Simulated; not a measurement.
# Cd3SnTe: from a guess to a relaxed structure

Where does this trial cell of Cd3SnTe go when cell and atoms are let free?

Computed with an electronic-structure code (DFT PBE, scalar-relativistic, plane waves, PAW, unless a step's input says otherwise).

## Step 1: Starting point

Symmetry: Pm-3m, No. 221, cubic system. Conventional cell: a = 5.081 Å, b = 5.081 Å, c = 5.081 Å, α = 90.00°, β = 90.00°, γ = 90.00°. Cd (site symmetry 4/mmm) has 2 Sn at 2.54 Å and 8 Cd at 3.59 Å and 4 Te at 3.59 Å as nearest neighbours. Around Sn (site symmetry m-3m) lie 6 Cd at 2.54 Å. Around Te (site symmetry m-3m) lie 12 Cd at 3.59 Å.

Structure file:

```
Cd Sn Te
1.0
     5.08130    0.00000    0.00000
     0.00000    5.08130    0.00000
     0.00000    0.00000    5.08130
Cd Sn Te
3 1 1
Cartesian
  2.5407 0.0000 0.0000
  0.0000 2.5407 0.0000
  0.0000 0.0000 2.5407
  0.0000 0.0000 0.0000
  2.5407 2.5407 2.5407
```

A structure generator made this guess: random cell by space group and Wyckoff sites (Pm-3m, No. 221). Its size is a rough estimate.

## Step 2: A first look at the guess

Contents of input.yaml:

```yaml
crystal:
  lattice:
    - [5.0813049, 0.0, 0.0]
    - [0.0, 5.0813049, 0.0]
    - [0.0, 0.0, 5.0813049]
  atoms:
    - { symbol: Cd, position: [0.5, 0.0, 0.0] }
    - { symbol: Cd, position: [0.0, 0.5, 0.0] }
    - { symbol: Cd, position: [0.0, 0.0, 0.5] }
    - { symbol: Sn, position: [0.0, 0.0, 0.0] }
    - { symbol: Te, position: [0.5, 0.5, 0.5] }
basis:
  ecutwfc: 420
kpoints:
  mp_grid: { grid: [4, 4, 4] }
hamiltonian:
  xc: pbe
scf:
  occupations: { method: gaussian, width: 0.1 }
  lower_state_search: "off"
output:
  forces: true
  stress: true
  eigenvalues: true
```

The run is started by

```bash
$ dft run input.yaml --threads 1 --pin off --max-ram 2048MiB --backend cpu --events-out ev --progress --plain --runs-dir out
```

Log, shortened:

```text
Warning: RAYON_NUM_THREADS=1 ignored (pool sized by the plan → 1); use --threads N
[...]
Pseudopotentials: kind: paw
Pseudopotential: Cd, paw, valence charge 20, recommended cutoff 420 eV (normal), Cd.paw
Pseudopotential: Sn, paw, valence charge 14, recommended cutoff 420 eV (normal), Sn.paw
Pseudopotential: Te, paw, valence charge 16, recommended cutoff 420 eV (normal), Te.paw
Functional definition: PBE
[...]
Crystal: 5 atoms, lattice volume = 131.198 Å³
Basis set: ecut = 420 eV, 2553 PW (Γ), exchange–correlation on 72×72×72 points (8 copies of the dense FFT grid, shifted against one another)
Bands: 54, of which v1, the nominal top of the filled ones, is band 45 counted from 1 (44 counted from 0)
[...]
SCF converged after 7 iterations
Free energy (F): -37765.288402 eV
[...]
E sigma→0 (E₀):  -37765.278107 eV
Entropy (-TS):   -0.020591 eV (-4.118 meV/atom)
Fermi energy:    10.894357 eV
[...]
--- Forces (eV/Å), atoms counted from 1 ---
  atom   1  Cd     0.00000000    -0.00000000     0.00000000
  atom   2  Cd     0.00000000     0.00000000     0.00000000
  atom   3  Cd     0.00000000    -0.00000000     0.00000000
  atom   4  Sn    -0.00000000     0.00000000     0.00000000
  atom   5  Te     0.00000000    -0.00000000     0.00000000
[...]
--- Stress (GPa, compression-positive) ---
       12.866590       0.000000       0.000000
        0.000000      12.866590       0.000000
        0.000000       0.000000      12.866590
  P = ⅓ Tr σ = 12.8666 GPa (128.666 kbar)
--- Band table (eV; the first three rows and the last of 10) ---
[...]
```

It took 5.5 s on 1 thread of Arm Neoverse V1, shared host; peak memory 0.41 GiB.

Read-out: pressure 12.9 GPa, largest force 0.00 eV/Å, gap on this mesh none (metal). A guess like this is first relaxed loosely on the coarse mesh.

## Step 3: A loose first relaxation

input.yaml: that of step 2 with these lines changed.

```diff
@@ -24 +24,6 @@
   eigenvalues: true
+relax:
+  adjacent_minimum: "off"
+  f_tol: 0.04
+  max_steps: 70
+  cell: { stress_tol: 0.4 }
```

The run is started by

```bash
$ dft run input.yaml --threads 1 --pin off --max-ram 2048MiB --backend cpu --events-out ev --progress --plain --runs-dir out
```

Log:

```text
Warning: RAYON_NUM_THREADS=1 ignored (pool sized by the plan → 1); use --threads N
Engine: dft, aarch64-unknown-linux-gnu
Pseudopotentials: kind: paw
Pseudopotential: Cd, paw, valence charge 20, recommended cutoff 420 eV (normal), Cd.paw
Pseudopotential: Sn, paw, valence charge 14, recommended cutoff 420 eV (normal), Sn.paw
Pseudopotential: Te, paw, valence charge 16, recommended cutoff 420 eV (normal), Te.paw
Functional definition: PBE
  parameter kappa = 0.804
  parameter beta = 0.06672455060314922
  exchange = pbe_x(kappa = kappa, mu = beta*pi^2/3)
  correlation = pbe_c(beta = beta)
Crystal: 5 atoms, lattice volume = 131.198 Å³
Basis set: ecut = 420 eV, 2553 PW (Γ), exchange–correlation on 72×72×72 points (8 copies of the dense FFT grid, shifted against one another)
Bands: 54, of which v1, the nominal top of the filled ones, is band 45 counted from 1 (44 counted from 0)
Symmetry: 48 space group operations
Space group: Pm-3m (ITA 221), of the structure as read, at distance tolerance 5.1e-5 Å
k-points: 10 of 64
Non-local potential: Cd, projectors of the file, l = 0: 3, l = 1: 2, l = 2: 2, l = 3: 1
Non-local potential: Sn, projectors of the file, l = 0: 2, l = 1: 2, l = 2: 2, l = 3: 2
Non-local potential: Te, projectors of the file, l = 0: 2, l = 1: 2, l = 2: 2, l = 3: 2
PAW form: soft (Blöchl's): semilocal exchange-correlation on the pseudo side does not see the compensation charge
PAW one-centre angular grid: Cd, 590 points (default); XC on 64 Gauss nodes
PAW one-centre angular grid: Sn, 590 points (default); XC on 64 Gauss nodes
PAW one-centre angular grid: Te, 590 points (default); XC on 64 Gauss nodes
Initial density: superposition of atomic densities (neutral atoms: chi_scale 0, normalization atom), corrected by the library's trained network
Initial wavefunctions: pseudopotential atomic-orbital guess
Functional: x = pbe(κ = 0.804, μ = 0.2195149727645171), c = pbe(β = 0.06672455060314922)
SCF iter   1: F=—  HF=-37765.288456 eV  |F-HF|=—  |Δ(HF+E_count)|=         —  Δρ=1.43e-3  dr2=7.34e-3  ethr=1.77e-3  ⟨swp⟩=7.0  Hψ=2127  notcnv=0  defer=4
preconditioner: auto → LDOS  [metal: Δε(μ)=0.029 eV  Ē_g=14.096 eV  σ=0.100 eV  W_gap=0.16  n_scr=32 (ndim 8)  ℏωp=24.3 eV  f_vac=0.012  D(μ)=4.19/eV (n_scr^D=26)  β→1.0]
SCF iter   2: F=—  HF=-37765.288688 eV  |F-HF|=—  |Δ(HF+E_count)|=   2.32e-4  Δρ=9.56e-4  dr2=9.96e-4  ethr=8.15e-6  ⟨swp⟩=2.0  Hψ=913  notcnv=0  defer=5
SCF iter   3: F=—  HF=-37765.288588 eV  |F-HF|=—  |Δ(HF+E_count)|=   9.98e-5  Δρ=7.09e-4  dr2=6.88e-4  ethr=1.11e-6  ⟨swp⟩=2.0  Hψ=965  notcnv=0  defer=5
SCF iter   4: F=—  HF=-37765.288388 eV  |F-HF|=—  |Δ(HF+E_count)|=   2.00e-4  Δρ=1.18e-4  dr2=5.74e-5  ethr=7.64e-7  ⟨swp⟩=2.4  Hψ=811  notcnv=0  defer=5
SCF iter   5: F=—  HF=-37765.288402 eV  |F-HF|=—  |Δ(HF+E_count)|=   1.45e-5  Δρ=4.28e-5  dr2=2.29e-6  ethr=6.37e-8  ⟨swp⟩=2.1  Hψ=695  notcnv=0  defer=5
SCF iter   6: F=—  HF=-37765.288402 eV  |F-HF|=—  |Δ(HF+E_count)|=   4.91e-8  Δρ=1.47e-5  dr2=3.63e-7  ethr=2.54e-9  ⟨swp⟩=2.0  Hψ=880  notcnv=0  defer=5
SCF iter   7: F=-37765.288402 eV  HF=-37765.288402 eV  |F-HF|=3.58e-9  |Δ(HF+E_count)|=   9.16e-8  Δρ=3.72e-6  dr2=1.71e-8  ethr=1.11e-10  ⟨swp⟩=10.7  Hψ=2546  notcnv=0
SCF 1 converged in 7 iterations: F = -37765.288402 eV  dr2 = 1.71e-8
relax step   1: F+E_penalty+E_count = -37765.28840208 eV  Δ(F+E_penalty+E_count) = +0.000e0 eV  max|allowed force component| = 3.618e-29 eV/Å  Δτ_max = 0.0000 Å  P = +12.867 GPa  Ω = 131.198 Å³  (7 SCF iters, dr2 threshold 1.00e-7 eV, accepted)
Crystal: 5 atoms, lattice volume = 151.336 Å³
Basis set: ecut = 420 eV, 2945 PW (Γ), exchange–correlation on 72×72×72 points (8 copies of the dense FFT grid, shifted against one another)
Initial density: handed on by an earlier stage of this run
Initial wavefunctions: those handed on with the density
iter 1 solved again at ethr=6.93e-5 eV; its pass at ethr=3.10e-3 eV (dr2=6.24e-2 eV) is discarded
SCF iter   1: F=—  HF=-37766.254811 eV  |F-HF|=—  |Δ(HF+E_count)|=         —  Δρ=4.03e-3  dr2=6.09e-2  ethr=6.93e-5  ⟨swp⟩=2.2  Hψ=2907  notcnv=0
preconditioner: auto → LDOS  [metal: Δε(μ)=0.064 eV  Ē_g=13.509 eV  σ=0.100 eV  W_gap=0.33  n_scr=32 (ndim 8)  ℏωp=22.6 eV  f_vac=0.037  D(μ)=4.01/eV (n_scr^D=26)  β→1.0]
SCF iter   2: F=—  HF=-37766.245108 eV  |F-HF|=—  |Δ(HF+E_count)|=   9.70e-3  Δρ=3.18e-3  dr2=1.95e-2  ethr=6.76e-5  ⟨swp⟩=2.0  Hψ=822  notcnv=0
SCF iter   3: F=—  HF=-37766.242769 eV  |F-HF|=—  |Δ(HF+E_count)|=   2.34e-3  Δρ=2.31e-3  dr2=8.47e-3  ethr=2.16e-5  ⟨swp⟩=2.0  Hψ=1013  notcnv=0
SCF iter   4: F=—  HF=-37766.240172 eV  |F-HF|=—  |Δ(HF+E_count)|=   2.60e-3  Δρ=3.86e-4  dr2=6.45e-4  ethr=9.41e-6  ⟨swp⟩=2.3  Hψ=882  notcnv=0
SCF iter   5: F=—  HF=-37766.240015 eV  |F-HF|=—  |Δ(HF+E_count)|=   1.57e-4  Δρ=6.90e-5  dr2=9.09e-6  ethr=7.17e-7  ⟨swp⟩=2.5  Hψ=711  notcnv=0
SCF iter   6: F=—  HF=-37766.239977 eV  |F-HF|=—  |Δ(HF+E_count)|=   3.85e-5  Δρ=2.79e-5  dr2=1.64e-6  ethr=1.01e-8  ⟨swp⟩=2.0  Hψ=853  notcnv=0
SCF iter   7: F=-37766.239977 eV  HF=-37766.239977 eV  |F-HF|=2.20e-8  |Δ(HF+E_count)|=   2.15e-7  Δρ=5.58e-6  dr2=4.49e-8  ethr=5.56e-10  ⟨swp⟩=9.7  Hψ=2457  notcnv=0
SCF 2 converged in 7 iterations: F = -37766.239977 eV  dr2 = 4.49e-8
relax step   2: F+E_penalty+E_count = -37766.23997657 eV  Δ(F+E_penalty+E_count) = -9.516e-1 eV  max|allowed force component| = 7.392e-29 eV/Å  Δτ_max = 0.0000 Å  P = +3.569 GPa  Ω = 151.336 Å³  energy of the carried Pulay correction = -6.997e-3 eV  (7 SCF iters, dr2 threshold 5.00e-7 eV, accepted)
Crystal: 5 atoms, lattice volume = 160.791 Å³
Basis set: ecut = 420 eV, 3119 PW (Γ), exchange–correlation on 72×72×72 points (8 copies of the dense FFT grid, shifted against one another)
iter 1 solved again at ethr=7.11e-6 eV; its pass at ethr=3.10e-3 eV (dr2=6.40e-3 eV) is discarded
SCF iter   1: F=—  HF=-37766.373151 eV  |F-HF|=—  |Δ(HF+E_count)|=         —  Δρ=1.45e-3  dr2=6.60e-3  ethr=7.11e-6  ⟨swp⟩=2.3  Hψ=2838  notcnv=0
preconditioner: auto → LDOS  [metal: Δε(μ)=0.011 eV  Ē_g=13.244 eV  σ=0.100 eV  W_gap=0.06  n_scr=32 (ndim 8)  ℏωp=21.9 eV  f_vac=0.046  D(μ)=4.89/eV (n_scr^D=32)  β→1.0]
SCF iter   2: F=—  HF=-37766.372289 eV  |F-HF|=—  |Δ(HF+E_count)|=   8.62e-4  Δρ=9.83e-4  dr2=1.74e-3  ethr=7.11e-6  ⟨swp⟩=2.0  Hψ=750  notcnv=0
SCF iter   3: F=—  HF=-37766.372157 eV  |F-HF|=—  |Δ(HF+E_count)|=   1.33e-4  Δρ=7.80e-4  dr2=8.38e-4  ethr=1.93e-6  ⟨swp⟩=2.0  Hψ=992  notcnv=0
SCF iter   4: F=—  HF=-37766.371856 eV  |F-HF|=—  |Δ(HF+E_count)|=   3.01e-4  Δρ=1.21e-4  dr2=6.13e-5  ethr=9.31e-7  ⟨swp⟩=2.0  Hψ=940  notcnv=0
SCF iter   5: F=—  HF=-37766.371882 eV  |F-HF|=—  |Δ(HF+E_count)|=   2.57e-5  Δρ=3.79e-5  dr2=5.02e-6  ethr=6.81e-8  ⟨swp⟩=3.0  Hψ=827  notcnv=0
SCF iter   6: F=—  HF=-37766.371880 eV  |F-HF|=—  |Δ(HF+E_count)|=   1.32e-6  Δρ=1.36e-5  dr2=6.84e-7  ethr=5.57e-9  ⟨swp⟩=2.0  Hψ=860  notcnv=0
SCF iter   7: F=-37766.371880 eV  HF=-37766.371880 eV  |F-HF|=1.44e-8  |Δ(HF+E_count)|=   5.34e-8  Δρ=2.70e-6  dr2=2.09e-8  ethr=5.56e-10  ⟨swp⟩=6.3  Hψ=2105  notcnv=0
SCF 3 converged in 7 iterations: F = -37766.371880 eV  dr2 = 2.09e-8
relax step   3: F+E_penalty+E_count = -37766.37188023 eV  Δ(F+E_penalty+E_count) = -1.319e-1 eV  max|allowed force component| = 2.254e-29 eV/Å  Δτ_max = 0.0000 Å  P = +1.138 GPa  Ω = 160.791 Å³  energy of the carried Pulay correction = -9.952e-3 eV  (7 SCF iters, dr2 threshold 5.00e-7 eV, accepted)
Crystal: 5 atoms, lattice volume = 165.633 Å³
Basis set: ecut = 420 eV, 3239 PW (Γ), exchange–correlation on 72×72×72 points (8 copies of the dense FFT grid, shifted against one another)
iter 1 solved again at ethr=1.67e-6 eV; its pass at ethr=3.10e-3 eV (dr2=1.50e-3 eV) is discarded
SCF iter   1: F=—  HF=-37766.389873 eV  |F-HF|=—  |Δ(HF+E_count)|=         —  Δρ=6.74e-4  dr2=1.53e-3  ethr=1.67e-6  ⟨swp⟩=2.3  Hψ=2790  notcnv=0
preconditioner: auto → LDOS  [metal: Δε(μ)=0.017 eV  Ē_g=13.128 eV  σ=0.100 eV  W_gap=0.10  n_scr=32 (ndim 8)  ℏωp=21.6 eV  f_vac=0.048  D(μ)=5.07/eV (n_scr^D=32)  β→1.0]
SCF iter   2: F=—  HF=-37766.389685 eV  |F-HF|=—  |Δ(HF+E_count)|=   1.88e-4  Δρ=4.10e-4  dr2=3.63e-4  ethr=1.67e-6  ⟨swp⟩=2.0  Hψ=740  notcnv=0
SCF iter   3: F=—  HF=-37766.389739 eV  |F-HF|=—  |Δ(HF+E_count)|=   5.41e-5  Δρ=3.75e-4  dr2=1.99e-4  ethr=4.03e-7  ⟨swp⟩=2.0  Hψ=989  notcnv=0
SCF iter   4: F=—  HF=-37766.389671 eV  |F-HF|=—  |Δ(HF+E_count)|=   6.79e-5  Δρ=6.57e-5  dr2=1.98e-5  ethr=2.21e-7  ⟨swp⟩=2.0  Hψ=940  notcnv=0
SCF iter   5: F=—  HF=-37766.389667 eV  |F-HF|=—  |Δ(HF+E_count)|=   3.38e-6  Δρ=2.08e-5  dr2=1.55e-6  ethr=2.19e-8  ⟨swp⟩=2.8  Hψ=831  notcnv=0
SCF iter   6: F=-37766.389667 eV  HF=-37766.389667 eV  |F-HF|=1.21e-7  |Δ(HF+E_count)|=   4.17e-7  Δρ=7.27e-6  dr2=1.89e-7  ethr=5.56e-10  ⟨swp⟩=6.8  Hψ=2238  notcnv=0
SCF 4 converged in 6 iterations: F = -37766.389667 eV  dr2 = 1.89e-7
relax step   4: F+E_penalty+E_count = -37766.38966695 eV  Δ(F+E_penalty+E_count) = -1.779e-2 eV  max|allowed force component| = 6.679e-30 eV/Å  Δτ_max = 0.0000 Å  P = +0.158 GPa  Ω = 165.633 Å³  energy of the carried Pulay correction = -1.139e-2 eV  (6 SCF iters, dr2 threshold 5.00e-7 eV, accepted)
Basis set: ecut = 420 eV, 3239 PW (Γ), exchange–correlation on 80×80×80 points (8 copies of the dense FFT grid, shifted against one another)
Initial wavefunctions: pseudopotential atomic-orbital guess (no wavefunctions were taken with the density)
iter 1 solved again at ethr=3.34e-7 eV; its pass at ethr=3.10e-3 eV (dr2=3.00e-4 eV) is discarded
SCF iter   1: F=—  HF=-37766.398491 eV  |F-HF|=—  |Δ(HF+E_count)|=         —  Δρ=3.18e-4  dr2=1.37e-5  ethr=3.34e-7  ⟨swp⟩=3.2  Hψ=3485  notcnv=0
preconditioner: auto → LDOS  [metal: Δε(μ)=0.017 eV  Ē_g=13.124 eV  σ=0.100 eV  W_gap=0.10  n_scr=32 (ndim 8)  ℏωp=21.6 eV  f_vac=0.044  D(μ)=5.04/eV (n_scr^D=32)  β→1.0]
SCF iter   2: F=—  HF=-37766.399999 eV  |F-HF|=—  |Δ(HF+E_count)|=   1.51e-3  Δρ=2.16e-5  dr2=6.15e-7  ethr=1.52e-8  ⟨swp⟩=2.0  Hψ=825  notcnv=0
SCF iter   3: F=—  HF=-37766.399992 eV  |F-HF|=—  |Δ(HF+E_count)|=   7.11e-6  Δρ=1.31e-5  dr2=2.08e-7  ethr=6.83e-10  ⟨swp⟩=2.1  Hψ=876  notcnv=0
SCF iter   4: F=—  HF=-37766.399992 eV  |F-HF|=—  |Δ(HF+E_count)|=   9.29e-8  Δρ=2.17e-6  dr2=6.45e-9  ethr=2.32e-10  ⟨swp⟩=2.0  Hψ=807  notcnv=0
SCF iter   5: F=-37766.399992 eV  HF=-37766.399992 eV  |F-HF|=1.35e-9  |Δ(HF+E_count)|=   2.13e-9  Δρ=1.32e-6  dr2=2.08e-9  ethr=3.56e-12  ⟨swp⟩=7.2  Hψ=2357  notcnv=0
SCF 5 converged in 5 iterations: F = -37766.399992 eV  dr2 = 2.08e-9
relax step   5: F+E_penalty+E_count = -37766.39999227 eV  Δ(F+E_penalty+E_count) = -1.033e-2 eV  max|allowed force component| = 2.953e-29 eV/Å  Δτ_max = 0.0000 Å  P = +0.224 GPa  Ω = 165.633 Å³  stress off target by 2.24e-1 GPa  SCF on the basis re-selected at this cell (its energy is not comparable with the rows above)  (5 SCF iters)
basis re-selected at this cell: Δ(F+E_penalty+E_count) = -1.033e-2 eV, ΔP = +0.067 GPa vs the last step (what re-selecting the basis moved, of the pressure what is left beyond the Pulay correction that the steps carried, after the strain that the cell walked since its last selection, with what the two solves' SCF thresholds leave and, on support functions, any second-order correction that the steps lacked; it is no measure of the basis error at this ecutwfc). The dense FFT grid was sized anew with the basis: this SCF ran on 40×40×40 points, the steps before it on 36×36×36, so part of this shift can come from that change (see relax.cell in the input reference). This SCF's stress stands 2.24e-1 GPa from its target on what of the cell is left free (relax.cell.stress_tol is 4.00e-1 GPa) and its largest allowed force component is 2.95e-29 eV/Å (relax.f_tol is 4.00e-2 eV/Å): within both
SCF converged after 5 iterations
Free energy (F): -37766.399992 eV
Harris-Foulkes:  -37766.399992 eV  (|F-HF|=1.35e-9)
Internal energy: -37766.374803 eV  (E = F + TS)
E sigma→0 (E₀):  -37766.387398 eV
Entropy (-TS):   -0.025189 eV (-5.038 meV/atom)
Fermi energy:    7.500835 eV
--- Per-component energies (eV) ---
  E_band       = -1941.102622
  E_kinetic    = 1880.521328
  E_local      = -14027.313310  (includes V_loc(G=0)·N_el)
  E_nonlocal   = -244.582586
  E_hartree    = 6834.913150
  E_xc         = -1033.944315
  E_vxc        = -860.899104  (∫ρ·V_xc dr)
  E_paw        = -21049.544980  (= ΣΔE_a)
  E_vpaw       = -2358.649797  (= ΣTr[D̂ρ^β])
  E_aug_tail   = -0.000164  (compensation charges beyond the density's cutoff)
  E_ewald      = -10126.423927
  E_smearing   = -0.025189  (= −TS)
  E_closure    = -0.000000  (closes the sum)
  Σ components = -37766.399992   (vs F -37766.399992, Δ=0.00e0)
--- Forces (eV/Å), atoms counted from 1 ---
  atom   1  Cd    -0.00000000     0.00000000     0.00000000
  atom   2  Cd    -0.00000000     0.00000000     0.00000000
  atom   3  Cd     0.00000000    -0.00000000    -0.00000000
  atom   4  Sn    -0.00000000    -0.00000000    -0.00000000
  atom   5  Te    -0.00000000     0.00000000    -0.00000000
  max |Σ_I F_I| component: 4.17e-29 eV/Å
--- Stress (GPa, compression-positive) ---
        0.224257       0.000000      -0.000000
        0.000000       0.224257      -0.000000
       -0.000000      -0.000000       0.224257
  P = ⅓ Tr σ = 0.2243 GPa (2.243 kbar)
--- Band table (eV; the first three rows and the last of 10) ---
  k-point 0: bands = ["-94.7653", "-94.7652", "-94.7652", "-55.8553", "-55.8553", "-55.8553", "-55.8090", "-55.8090", "-55.8090", "-55.8089", "-55.8089", "-55.8089", "-28.0159", "-28.0159", "-28.0159", "-28.0159", "-28.0159", "-13.4676", "-13.4676", "-13.3800", "-13.3800", "-13.3800", "-2.3816", "-1.9403", "-0.8193", "-0.8193", "-0.8193", "-0.6946", "-0.6946", "-0.6175", "-0.6175", "-0.5359", "-0.5359", "-0.5359", "-0.5148", "-0.5148", "-0.5148", "-0.4459", "1.1898", "5.5191", "5.5191", "5.5191", "6.8973", "6.8973", "7.5808", "7.5808", "7.5808", "8.5483", "12.4538", "12.4538", "12.4538", "14.0553", "14.0553", "14.0553"]
  k-point 1: bands = ["-94.7653", "-94.7653", "-94.7652", "-55.8554", "-55.8553", "-55.8553", "-55.8090", "-55.8090", "-55.8090", "-55.8089", "-55.8089", "-55.8089", "-28.0159", "-28.0159", "-28.0159", "-28.0159", "-28.0159", "-13.4676", "-13.4590", "-13.3800", "-13.3792", "-13.3792", "-2.2109", "-1.9021", "-0.8161", "-0.8151", "-0.7883", "-0.7883", "-0.6934", "-0.6140", "-0.5947", "-0.5758", "-0.5758", "-0.5402", "-0.5381", "-0.5381", "-0.5147", "-0.4654", "1.0160", "4.5001", "5.8134", "5.8134", "6.5512", "7.0128", "7.3732", "7.3732", "8.4921", "10.3866", "11.2732", "11.8257", "11.8257", "13.1209", "13.1950", "13.1950"]
  k-point 2: bands = ["-94.7653", "-94.7653", "-94.7652", "-55.8554", "-55.8553", "-55.8553", "-55.8090", "-55.8090", "-55.8090", "-55.8090", "-55.8090", "-55.8089", "-28.0159", "-28.0159", "-28.0159", "-28.0159", "-28.0159", "-13.4676", "-13.4504", "-13.3799", "-13.3783", "-13.3783", "-1.9641", "-1.8770", "-0.9971", "-0.8108", "-0.7091", "-0.7091", "-0.6924", "-0.6829", "-0.6829", "-0.6104", "-0.5598", "-0.5446", "-0.5417", "-0.5417", "-0.5147", "-0.4969", "0.8194", "4.0266", "6.0654", "6.3349", "6.3349", "6.9029", "6.9029", "7.1498", "9.7358", "10.5709", "11.9023", "11.9023", "12.1211", "12.1990", "12.1990", "12.9829"]
  k-point 9: bands = ["-94.7653", "-94.7653", "-94.7653", "-55.8562", "-55.8550", "-55.8550", "-55.8093", "-55.8093", "-55.8093", "-55.8086", "-55.8086", "-55.8086", "-28.0159", "-28.0159", "-28.0159", "-28.0159", "-28.0159", "-13.4415", "-13.4415", "-13.3767", "-13.3767", "-13.3767", "-1.8750", "-1.0981", "-1.0981", "-1.0981", "-0.6948", "-0.6948", "-0.6948", "-0.6928", "-0.6928", "-0.6928", "-0.5060", "-0.5060", "-0.4821", "-0.4821", "-0.4821", "-0.4630", "0.1964", "4.4148", "4.4148", "4.4148", "5.8209", "5.8209", "5.8209", "11.2715", "11.2715", "11.2715", "13.7211", "13.7211", "13.7211", "13.7658", "13.7658", "14.8646"]
--- Relaxed structure (4 steps of the walk, 4 accepted, 1 SCFs on fresh bases) ---
  F+E_penalty+E_count = -37766.39999227 eV   max|allowed force component| = 2.953e-29 eV/Å   (the final SCF, on the basis selected at the relaxed cell)
  cell:  # Å, volume = 165.6334 Å³
    - [5.491815659273316, 8.867302452282897e-34, 1.893831111980782e-33]
    - [4.3734659153793475e-34, 5.491815659273316, 3.851859888774472e-34]
    - [8.666684749742561e-34, 3.851859888774472e-34, 5.491815659273316]
  atoms:
    - { symbol: Cd, position: [0.5, 1.9740766044895626e-37, -9.080752383770997e-37] }
    - { symbol: Cd, position: [-6.672378925408928e-36, 0.5, 6.711860458579222e-37] }
    - { symbol: Cd, position: [-1.0620532135588959e-35, -1.9740766054661374e-37, 0.5] }
    - { symbol: Sn, position: [-5.093117640862568e-36, -3.7507455500237506e-36, -1.1844459645494122e-37] }
    - { symbol: Te, position: [0.5, 0.5, 0.5] }
```

Wall time 29 s (1 thread of Arm Neoverse V1, shared host); peak memory 0.45 GiB.

The steps of the relaxation:

| step | energy from step 1 (eV/cell) | largest force component (eV/Å) | pressure (GPa) | volume (Å³) |
| --- | --- | --- | --- | --- |
| 1 | 0.0000 | 0.0000 | 12.87 | 131.20 |
| 2 | -0.9516 | 0.0000 | 3.57 | 151.34 |
| 3 | -1.0835 | 0.0000 | 1.14 | 160.79 |
| 4 | -1.1013 | 0.0000 | 0.16 | 165.63 |
| 5 | -1.1116 | 0.0000 | 0.22 | 165.63 |

Step 1 is the start. Step 5 repeats the geometry before it on a plane-wave basis chosen anew for that cell, so its energy need not be comparable with the rows above.

|  | before | after | change |
| --- | --- | --- | --- |
| a (Å) | 5.081 | 5.492 | +8.1 % |
| b (Å) | 5.081 | 5.492 | +8.1 % |
| c (Å) | 5.081 | 5.492 | +8.1 % |
| volume (Å³/atom) | 26.24 | 33.13 | +26.2 % |
| shortest distance (Å) | 2.541 | 2.746 | +8.1 % |
| space group (0.01 Å) | Pm-3m | Pm-3m | same |

Forces and stress were held to the start's 48 operations: a distortion of lower symmetry was not tested.

(Continued in part 2 of 2.)
